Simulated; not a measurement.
# PbSe2: a single-point run

The task is a single-point run on PbSe2. The structure is shown as the input types it. The cell is built on a prototype (CdCl2 type) and needn't be the phase found in nature.

Method: density functional or hybrid calculation with the settings of its input, plane waves (as first typed).

2 further runs of the same task are left out: 2 that didn't finish.

## (1) The system as given

The structure is trigonal, space group R-3m (No. 166). Conventional cell: a = 4.030 Å, b = 4.030 Å, c = 17.141 Å, α = 90.00°, β = 90.00°, γ = 120.00°. Around Pb (site symmetry -3m) lie 6 Se at 2.86 Å. Se (site symmetry 3m) has 3 Pb at 2.86 Å as nearest neighbours.

Structure file:

```
Pb Se
1.0
     2.01505    1.16339    5.71372
    -2.01505    1.16339    5.71372
     0.00000   -2.32678    5.71372
Pb Se
1 2
Direct
  0.00000 0.00000 0.00000
  0.23628 0.23628 0.23628
  0.76372 0.76372 0.76372
```

## (2) The calculation

File input.yaml:

```yaml
crystal:
  lattice:
    - [2.0150468078, 1.1633878169, 5.7137171036]
    - [-2.0150468078, 1.1633878169, 5.7137171036]
    - [0.0, -2.3267756338, 5.7137171036]
  atoms:
    - { symbol: Pb, position: [0.0, 0.0, 0.0] }
    - { symbol: Se, position: [0.2362761235, 0.2362761235, 0.2362761235] }
    - { symbol: Se, position: [0.7637238765, 0.7637238765, 0.7637238765] }
kpoints:
  mp_grid: { grid: [1, 1, 1] }
hamiltonian:
  xc: pbe
scf:
  occupations: { method: fermi_dirac, width: 0.02 }
  n_extra_bands: 4
output:
  forces: true
  stress: true
  eigenvalues: true
```

Command:

```sh
$ dft run input.yaml --threads 4 --pin off --max-ram 3686MiB --backend cpu --events-out ev --progress --plain --runs-dir out
```

What happens when this is run?

The program finished normally. It gives a pressure of 42 GPa, which is large; a structure far from rest gives such values too, whatever the setting.

Look at the input: kpoints.mp_grid.grid is [1, 1, 1]. Band dispersion is ignored when only one k-point is used.

To check: set kpoints.mp_grid.grid to [6, 6, 6].

Time and hardware: of two timed runs behind this (inputs of 3 atoms), the shorter needed 0.33 s of wall time and the longer 0.84 s, on 4 threads of Arm Neoverse V2. Among them: PBE single point, 0.84 s. The hosts were shared, and the program was a development build.
